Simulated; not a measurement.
This script for energies of removing a hydrogen of C2H4SSi, SMILES [SiH3]C1=CS1 with the program through its Python package holds a mistake.

Script `bde_c2h4ssi.py`:
```python
# -*- coding: utf-8 -*-
"""Cost of removing each kind of hydrogen from C2H4SSi, fragments frozen."""

import dft
from ase import Atoms


def energy(molecule, charge=0, unpaired=0):
    calc = (
        molecule.calculation()
        .basis(gaussian="def2-SVPD")
        .functional("r2scan0")
        .kpoints(2, 2, 2)
    )
    if charge:
        calc = calc.charge(charge)
    if unpaired:
        calc = calc.spin("collinear", total=unpaired)
    return calc.run(threads=1).report["free_energy_ev"]

def without(molecule, index):
    rest = dft.Crystal.molecule()
    for i, site in enumerate(molecule.cartesian_sites):
        if i != index:
            rest = rest.atom(site.symbol, site.position_ang)
    return rest


def main():
    atoms = Atoms(["Si", "C", "C", "S", "H", "H", "H", "H"], positions=[
        (0.0978, 1.0785, -0.2971),
        (0.1164, -0.4902, 0.2644),
        (-0.3289, -1.7174, 0.2615),
        (1.0577, -1.4407, 1.3541),
        (-1.0143, 1.2788, -1.3496),
        (-0.25, 2.1117, 0.7723),
        (1.347, 1.5532, -0.9444),
        (-0.9336, -2.431, -0.117),
    ])
    c2h4ssi = dft.Crystal.molecule_from_ase(atoms)

    whole = energy(c2h4ssi, 0)
    hydrogen = energy(dft.Crystal.molecule().atom("H", (0, 0, 0)), 0, 1)
    print(f"E(molecule) = {whole:.5f} eV, E(H) = {hydrogen:.5f} eV")
    for index in [6, 7]:
        radical = energy(without(c2h4ssi, index), 0, 1)
        print(f"H{index}: homolysis {23.060548 * (radical + hydrogen - whole):.1f} kcal/mol")
        anion = energy(without(c2h4ssi, index), -1)
        print(f"H{index}: loss of a proton {23.060548 * (anion - whole):.1f} kcal/mol")


if __name__ == "__main__":
    main()
```

```console
$ python bde_c2h4ssi.py
Traceback (most recent call last):
  File "bde_c2h4ssi.py", line 53, in <module>
    main()
    ~~~~^^
  File "bde_c2h4ssi.py", line 42, in main
    whole = energy(c2h4ssi, 0)
  File "bde_c2h4ssi.py", line 19, in energy
    return calc.run(threads=1).report["free_energy_ev"]
           ~~~~~~~~^^^^^^^^^^^
  ...
dft.RefusalError: invalid value for `basis.gaussian`: such a run doesn't read kpoints; remove what it names
$ echo $?
1
```
(Library frames cut from the traceback.)

Find the fault and give the corrected script.

The fault: a molecule in a Gaussian basis takes no k-points. The correction:

```diff
--- before
+++ after
@@ -12,3 +12,2 @@
         .functional("r2scan0")
-        .kpoints(2, 2, 2)
     )
```

With that change:

```console
$ python bde_c2h4ssi.py
E(molecule) = -20837.99552 eV, E(H) = -13.58464 eV
H6: homolysis 84.3 kcal/mol
H6: loss of a proton 367.0 kcal/mol
H7: homolysis 88.5 kcal/mol
H7: loss of a proton 352.8 kcal/mol
```

Reading the output:
- Total energies depend on the basis set; only differences at equal settings carry meaning.
- The geometry is a force-field or estimated start, not a minimum of this method, and the basis set is short of its limit. All parts are taken at fixed geometry, without zero-point energy.
- The expectation value of S² is noticeably off S(S+1) in at least one run, so that state is spin-contaminated.
- Finished in 59 s on 1 thread of Arm Neoverse V2, on a shared host, peak memory 0.42 GiB.

(A comment or docstring line of the script was reworded after the run, the code is as it ran; lines on the test bed's own set-up are left out of the output.)
